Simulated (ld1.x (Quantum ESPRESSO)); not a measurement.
**Potentials for Cr that differ in a few settings**

Aim: generate and test one potential in full, then change a few of its settings and see what happens to hardness, ghosts and transferability.

Method: ld1.x (Quantum ESPRESSO) 7.5, PBE, scalar-relativistic.

1 further run of the same task is left out (set aside as unsound or not needed).

## Step 1: The atom and the settings

The settings as typed:

* element: chromium (Cr, Z = 24)
* type: PAW
* frozen core: [Ar]
* valence charge: 6
* reference configuration: 3d5 4s0 4p0 (charge +1)
* partial waves: 4s (bound, empty): rcut 2.05, rcutus 2.60 bohr; 4s channel at 1.45 Ry: rcut 2.05, rcutus 2.60 bohr; 4p (bound, empty): rcut 2.80, rcutus 3.40 bohr; 4p channel at -0.07 Ry: rcut 2.80, rcutus 3.40 bohr; 3d (bound): rcut 1.55, rcutus 1.80 bohr; 3d channel at -0.05 Ry: rcut 1.55, rcutus 1.80 bohr
* local potential: all-electron potential smoothed inside 2.50 bohr (lloc = -1)
* core correction: a·sin(br)/r model core, default radius (core density twice the valence density)
* augmentation charge: BESSEL, radius 1.40 bohr

The nodes and maxima of the atom's own shells, from an earlier all-electron run, set the scale for the radii.

All-electron outer shells of the reference configuration (PBE, scalar-relativistic, ld1.x):

| shell | level (eV) | outermost node (bohr) | outermost maximum (bohr) |
| --- | --- | --- | --- |
| 3s | -80.98 | 0.36 | 0.78 |
| 3p | -52.47 | 0.33 | 0.80 |
| 4s | -9.95 | 1.12 | 2.58 |
| 3d | -9.88 | – | 0.85 |
| 4p | -6.00 | 1.24 | 3.27 |

## Step 2: The first potential

Input file Cr.in:

```
 &input
   title='Cr', zed=24., rel=1, dft='PBE', iswitch=3,
   config='[Ar] 3d5 4s0 4p0',
   nld=3, rlderiv=3.70, eminld=-3.0, emaxld=5.0, deld=0.02
 /
 &inputp
   pseudotype=3, lpaw=.true., tm=.true., lloc=-1, rcloc=2.50,
   nlcc=.true.,
   which_augfun='BESSEL', rmatch_augfun=1.40,
   file_pseudopw='Cr.UPF', file_wfcaegen='ae.wfc', file_wfcncgen='nc.wfc', file_beta='beta', file_chi='chi', file_wfcusgen='us.wfc'
 /
6
4S  1  0   0.00   0.00  2.05  2.60  0.0
4S  1  0   0.00   1.45  2.05  2.60  0.0
4P  2  1   0.00   0.00  2.80  3.40  0.0
4P  2  1   0.00  -0.07  2.80  3.40  0.0
3D  3  2   5.00   0.00  1.55  1.80  0.0
3D  3  2   0.00  -0.05  1.55  1.80  0.0
 &test
   configts(1)='3d5 4s0 4p0'
 /
```

Started as:

```console
ld1.x < Cr.in > Cr.out
```

What the program wrote to Cr.out (without the banner and most projector matrices):

```text
     Program LD1 v.7.5
     --------------------------- All-electron run ----------------------------

     Cr
     scalar relativistic calculation

     atomic number is 24.00
     dft =PBE   lsd =0 sic =0 latt =0  beta=0.20 tr2=1.0E-14
     Exchange-correlation= PBE
                           (   1   4   3   4   0   0   0)
     mesh =1183 r(mesh) =  99.18097 a.u. xmin = -7.00 dx = 0.01250
     1 Ry =  13.60569312 eV, c = 137.03599908

     n l     nl                  e(Ry)          e(Ha)          e(eV)
     1 0     1S 1( 2.00)      -432.7609      -216.3804     -5888.0114
     2 0     2S 1( 2.00)       -49.5326       -24.7663      -673.9257
     2 1     2P 1( 6.00)       -41.7106       -20.8553      -567.5014
     3 0     3S 1( 2.00)        -5.9522        -2.9761       -80.9838
     3 1     3P 1( 6.00)        -3.8568        -1.9284       -52.4750
     3 2     3D 1( 5.00)        -0.7258        -0.3629        -9.8746
     4 0     4S 1( 0.00)        -0.7315        -0.3657        -9.9521
     4 1     4P 1( 0.00)        -0.4410        -0.2205        -6.0007

     final scf error:  7.4E-15 reached in  25 iterations

     Etot =   -2100.551196 Ry,   -1050.275598 Ha,  -28579.454958 eV

     Ekin =    2121.832365 Ry,    1060.916183 Ha,   28869.000022 eV
     Encl =   -5001.175200 Ry,   -2500.587600 Ha,  -68044.455025 eV
     Eh   =     875.774745 Ry,     437.887373 Ha,   11915.522427 eV
     Exc  =     -96.983106 Ry,     -48.491553 Ha,   -1319.522381 eV

     normalization and overlap integrals

     s(1S/1S) =  1.000000  <r> =   0.0636  <r2> =    0.0054  r(max) =   0.0417
     s(2S/2S) =  1.000000  <r> =   0.2931  <r2> =    0.1015  r(max) =   0.2428
     s(2P/2P) =  1.000000  <r> =   0.2598  <r2> =    0.0831  r(max) =   0.1988
     s(3S/3S) =  1.000000  <r> =   0.9033  <r2> =    0.9430  r(max) =   0.7764
     s(3P/3P) =  1.000000  <r> =   0.9680  <r2> =    1.1079  r(max) =   0.7961
     s(3D/3D) =  1.000000  <r> =   1.4164  <r2> =    2.7368  r(max) =   0.8474
     s(4S/4S) =  1.000000  <r> =   3.0719  <r2> =   10.8058  r(max) =   2.5778
     s(4P/4P) =  1.000000  <r> =   3.9314  <r2> =   17.7867  r(max) =   3.2689

     ------------------------ End of All-electron run ------------------------

     --------------------- Generating PAW atomic setup --------------------

      Generating local potential from pseudized AE potential:
      Matching radius rcloc =   2.5000

      Local pseudo, rcloc= 2.514 Estimated cut-off energy=     3.67 Ry

      Computing core charge for nlcc:

       r > 1.17 : true rho core
       r < 1.17 : rho core = a sin(br)/r    a=   8.55  b=   2.17

      Integrated core pseudo-charge :   6.80
      Wfc-us  4S rcutus= 2.578  Estimated cut-off energy=     6.68 Ry
      Wfc-us  4S rcutus= 2.578  Estimated cut-off energy=    11.55 Ry
      Wfc-us  4P rcutus= 3.394  Estimated cut-off energy=     6.54 Ry
      Wfc-us  4P rcutus= 3.394  Estimated cut-off energy=     7.33 Ry
      Wfc-us  3D rcutus= 1.817  Estimated cut-off energy=    34.95 Ry
      Wfc-us  3D rcutus= 1.817  Estimated cut-off energy=    43.94 Ry

     Required augmentation: BESSEL   radius:    1.400000
     Suggested rho cutoff for augmentation:  49.61 Ry

     Estimated PAW energy = -108.662751 Ryd

     The PAW screened D coefficients
     0.53947     0.63598     0.00000     0.00000     0.00000     0.00000
     0.63598     0.79602     0.00000     0.00000     0.00000     0.00000
     0.00000     0.00000     0.19908     0.17911     0.00000     0.00000
     0.00000     0.00000     0.17911     0.16247     0.00000     0.00000
     0.00000     0.00000     0.00000     0.00000    -1.77092    -1.01232
     0.00000     0.00000     0.00000     0.00000    -1.01232    -0.57983

     The PAW descreened D coefficients (US)
     0.10092     0.10200     0.00000     0.00000     0.00000     0.00000
     0.10200     0.14338     0.00000     0.00000     0.00000     0.00000
     0.00000     0.00000    -0.15533    -0.13887     0.00000     0.00000
     0.00000     0.00000    -0.13887    -0.12387     0.00000     0.00000
     0.00000     0.00000     0.00000     0.00000    -0.09621     0.07912
     0.00000     0.00000     0.00000     0.00000     0.07912     0.13394

     ------------------- End of pseudopotential generation -------------------

     [... the all-electron block is printed once more ...]


     Computing logarithmic derivative in   3.68112
     Computing logarithmic derivative in   3.68112
     Computing the partial wave expansion
     R is outside the sphere for l=    0 j= 0.00
     R is outside the sphere for l=    0 j= 0.00
     R is outside the sphere for l=    1 j= 0.00
     R is outside the sphere for l=    1 j= 0.00
     R is outside the sphere for l=    2 j= 0.00
     R is outside the sphere for l=    2 j= 0.00

     ---------------------- Testing the pseudopotential ----------------------

     Cr
     scalar relativistic calculation

     atomic number is 24.00   valence charge is  6.00
     dft = SLA  PW   PBX  PBC   lsd =0 sic =0 latt =0  beta=0.20 tr2=1.0E-14
     mesh =1183 r(mesh) =  99.18097 xmin = -7.00 dx = 0.01250

     n l     nl             e AE (Ry)        e PS (Ry)    De AE-PS (Ry)
     3 2     3D   1( 5.00)       -0.72577       -0.72577        0.00000
     1 0     4S   1( 0.00)       -0.73147       -0.73147        0.00000
     2 1     4P   1( 0.00)       -0.44104       -0.44104        0.00000

     eps = 1.1E-17  iter =  4

     Etot =   -2100.551196 Ry,   -1050.275598 Ha,  -28579.454958 eV
     Etotps =  -108.662751 Ry,     -54.331376 Ha,   -1478.432050 eV

     Ekin =      48.597606 Ry,      24.298803 Ha,     661.204111 eV
     Encl =     -77.019300 Ry,     -38.509650 Ha,   -1047.900962 eV
     Ehrt =      16.742046 Ry,       8.371023 Ha,     227.787147 eV
     Ecxc =     -96.983104 Ry,     -48.491552 Ha,   -1319.522346 eV
     (Ecc =      -9.147164 Ry,      -4.573582 Ha,    -124.453502 eV)

     ---------------------- End of pseudopotential test ----------------------
```

It took 1.4 s on 1 thread, shared host. (Generation and the later configuration tests together.)

Partial waves on a coarse radial grid (AE all-electron, PS pseudo):

```csv
r (bohr),4p AE,4p PS
0.170,0.1238,0.0052
0.340,-0.0192,0.0205
0.510,-0.1665,0.0452
0.680,-0.2176,0.0780
0.850,-0.1893,0.1174
1.020,-0.1168,0.1617
1.190,-0.0261,0.2088
1.360,0.0679,0.2569
1.530,0.1573,0.3042
1.700,0.2382,0.3491
1.870,0.3090,0.3905
2.040,0.3694,0.4273
2.210,0.4196,0.4591
2.380,0.4601,0.4856
2.550,0.4917,0.5069
2.720,0.5151,0.5231
2.890,0.5312,0.5347
3.060,0.5408,0.5419
3.230,0.5448,0.5450
3.400,0.5439,0.5439
3.570,0.5388,0.5388
3.740,0.5302,0.5302
3.910,0.5186,0.5186
4.080,0.5046,0.5046
4.250,0.4886,0.4886
4.420,0.4710,0.4710
```

## Step 3: Transferability test

Input file Cr.test.in:

```
 &input
   title='Cr', zed=24., rel=1, dft='PBE', iswitch=2,
   config='[Ar] 3d5 4s0 4p0'
 /
 &test
   file_pseudo='Cr.UPF', nconf=8,
   configts(1)='3d5 4s0 4p0',
   configts(2)='3d5 4s1 4p0',
   configts(3)='3d4 4s0 4p0',
   configts(4)='3d3 4s0 4p0',
   configts(5)='3d4 4s1 4p0',
   configts(6)='3d4 4s2 4p0',
   configts(7)='3d2 4s0 4p0',
   configts(8)='3d5 4s0.5 4p0'
 /
```

Started as:

```console
ld1.x < Cr.test.in > Cr.test.out
```

Cr.test.out, the pseudopotential blocks, each with the warnings that came before it:

```text
     ---------------------- Testing the pseudopotential ----------------------

     Cr
     scalar relativistic calculation

     atomic number is 24.00   valence charge is  6.00
     dft =SLA  PW   PBX  PBC   lsd =0 sic =0 latt =0  beta=0.20 tr2=1.0E-14
     mesh =1183 r(mesh) =  99.18097 xmin = -7.00 dx = 0.01250

     n l     nl             e AE (Ry)        e PS (Ry)    De AE-PS (Ry)
     3 2     3D   1( 5.00)       -0.72577       -0.72577        0.00000
     1 0     4S   1( 0.00)       -0.73147       -0.73147        0.00000
     2 1     4P   1( 0.00)       -0.44104       -0.44104        0.00000

     eps = 1.0E-17  iter =  4

     Etot =   -2100.551196 Ry,   -1050.275598 Ha,  -28579.454958 eV
     Etotps =  -108.662751 Ry,     -54.331376 Ha,   -1478.432050 eV

     Ekin =      48.597606 Ry,      24.298803 Ha,     661.204111 eV
     Encl =     -77.019300 Ry,     -38.509650 Ha,   -1047.900962 eV
     Ehrt =      16.742046 Ry,       8.371023 Ha,     227.787147 eV
     Ecxc =     -96.983104 Ry,     -48.491552 Ha,   -1319.522346 eV
     (Ecc =      -9.147164 Ry,      -4.573582 Ha,    -124.453502 eV)

     ---------------------- End of pseudopotential test ----------------------

     ---------------------- Testing the pseudopotential ----------------------

     Cr
     [...]
     n l     nl             e AE (Ry)        e PS (Ry)    De AE-PS (Ry)
     3 2     3D   1( 5.00)       -0.21409       -0.21530        0.00121
     1 0     4S   1( 1.00)       -0.29450       -0.29362       -0.00089
     2 1     4P   1( 0.00)       -0.07265       -0.07237       -0.00028

     eps = 6.9E-15  iter =  9

     Etot =   -2101.058399 Ry,   -1050.529200 Ha,  -28586.355814 eV
     Etotps =  -109.169570 Ry,     -54.584785 Ha,   -1485.327673 eV
     dEtot_ae =      -0.507204 Ry
     dEtot_ps =      -0.506819 Ry,   Delta E=      -0.000385 Ry

     [...]
     ---------------------- End of pseudopotential test ----------------------

     ---------------------- Testing the pseudopotential ----------------------

     Cr
     [...]
     n l     nl             e AE (Ry)        e PS (Ry)    De AE-PS (Ry)
     3 2     3D   1( 4.00)       -1.67988       -1.70919        0.02930  !
     1 0     4S   1( 0.00)       -1.37009       -1.37401        0.00392
     2 1     4P   1( 0.00)       -0.98872       -0.99299        0.00427

     eps = 3.2E-15  iter =  8

     Etot =   -2099.371357 Ry,   -1049.685678 Ha,  -28563.402430 eV
     Etotps =  -107.472344 Ry,     -53.736172 Ha,   -1462.235729 eV
     dEtot_ae =       1.179839 Ry
     dEtot_ps =       1.190408 Ry,   Delta E=      -0.010569 Ry

     [...]
     ---------------------- End of pseudopotential test ----------------------

     Warning: n=3, l=2 expected 0 nodes, found 1
     ---------------------- Testing the pseudopotential ----------------------

     Cr
     [...]
     n l     nl             e AE (Ry)        e PS (Ry)    De AE-PS (Ry)
     3 2     3D   1( 3.00)       -2.87533       -2.99420        0.11887  !
     1 0     4S   1( 0.00)       -2.13084       -2.15913        0.02829  !
     2 1     4P   1( 0.00)       -1.66504       -1.70056        0.03551  !

     eps = 2.4E-15  iter =  9

     Etot =   -2097.111372 Ry,   -1048.555686 Ha,  -28532.653769 eV
     Etotps =  -105.143902 Ry,     -52.571951 Ha,   -1430.555661 eV
     dEtot_ae =       3.439824 Ry
     dEtot_ps =       3.518850 Ry,   Delta E=      -0.079026 Ry

     [...]
     ---------------------- End of pseudopotential test ----------------------

     ---------------------- Testing the pseudopotential ----------------------

     Cr
     [...]
     n l     nl             e AE (Ry)        e PS (Ry)    De AE-PS (Ry)
     3 2     3D   1( 4.00)       -1.01463       -1.03548        0.02085  !
     1 0     4S   1( 1.00)       -0.83821       -0.83847        0.00027
     2 1     4P   1( 0.00)       -0.51648       -0.51744        0.00096

     eps = 5.1E-16  iter = 10

     Etot =   -2100.471365 Ry,   -1050.235683 Ha,  -28578.368807 eV
     Etotps =  -108.574409 Ry,     -54.287205 Ha,   -1477.230093 eV
     dEtot_ae =       0.079831 Ry
     dEtot_ps =       0.088342 Ry,   Delta E=      -0.008512 Ry

     [...]
     ---------------------- End of pseudopotential test ----------------------

     ---------------------- Testing the pseudopotential ----------------------

     Cr
     [...]
     n l     nl             e AE (Ry)        e PS (Ry)    De AE-PS (Ry)
     3 2     3D   1( 4.00)       -0.44061       -0.45795        0.01733  !
     1 0     4S   1( 2.00)       -0.36103       -0.35988       -0.00115
     2 1     4P   1( 0.00)       -0.10368       -0.10344       -0.00023

     eps = 7.8E-15  iter = 11

     Etot =   -2101.065740 Ry,   -1050.532870 Ha,  -28586.455691 eV
     Etotps =  -109.168258 Ry,     -54.584129 Ha,   -1485.309819 eV
     dEtot_ae =      -0.514544 Ry
     dEtot_ps =      -0.505507 Ry,   Delta E=      -0.009038 Ry

     [...]
     ---------------------- End of pseudopotential test ----------------------

     Warning: n=2, l=1 expected 0 nodes, found 1
     ---------------------- Testing the pseudopotential ----------------------

     Cr
     [...]
     n l     nl             e AE (Ry)        e PS (Ry)    De AE-PS (Ry)
     3 2     3D   1( 2.00)       -4.26285       -4.53604        0.27319  !
     1 0     4S   1( 0.00)       -2.99021       -3.08525        0.09504  !
     2 1     4P   1( 0.00)       -2.44832       -2.59051        0.14219  !

     eps = 9.1E-17  iter =  8

     Etot =   -2093.556959 Ry,   -1046.778479 Ha,  -28484.293517 eV
     Etotps =  -101.398240 Ry,     -50.699120 Ha,   -1379.593331 eV
     dEtot_ae =       6.994237 Ry
     dEtot_ps =       7.264512 Ry,   Delta E=      -0.270275 Ry

     [...]
     ---------------------- End of pseudopotential test ----------------------

     ---------------------- Testing the pseudopotential ----------------------

     Cr
     [...]
     n l     nl             e AE (Ry)        e PS (Ry)    De AE-PS (Ry)
     3 2     3D   1( 5.00)       -0.45608       -0.45673        0.00064
     1 0     4S   1( 0.50)       -0.50443       -0.50399       -0.00045
     2 1     4P   1( 0.00)       -0.24687       -0.24672       -0.00015

     eps = 2.5E-17  iter = 10

     Etot =   -2100.859459 Ry,   -1050.429729 Ha,  -28583.649091 eV
     Etotps =  -108.970941 Ry,     -54.485470 Ha,   -1482.625182 eV
     dEtot_ae =      -0.308263 Ry
     dEtot_ps =      -0.308189 Ry,   Delta E=      -0.000074 Ry

     [...]
     ---------------------- End of pseudopotential test ----------------------
```

Energies count from the reference configuration 3d5 4s0 4p0; the error is all-electron less pseudo. A star marks tests that logged a warning.

| valence configuration | charge | ΔE all-electron (eV) | error AE − PS (meV) |
| --- | --- | --- | --- |
| 3d5 4s1 4p0 | 0 | -6.901 | -5.2 |
| 3d4 4s0 4p0 | +2 | 16.053 | -144 |
| 3d3 4s0 4p0 * | +3 | 46.801 | -1075 |
| 3d4 4s1 4p0 | +1 | 1.086 | -116 |
| 3d4 4s2 4p0 | 0 | -7.001 | -123 |
| 3d2 4s0 4p0 * | +4 | 95.161 | -3677 |
| 3d5 4s0.5 4p0 | +0.5 | -4.194 | -1.0 |

(Continued in part 2 of 2.)
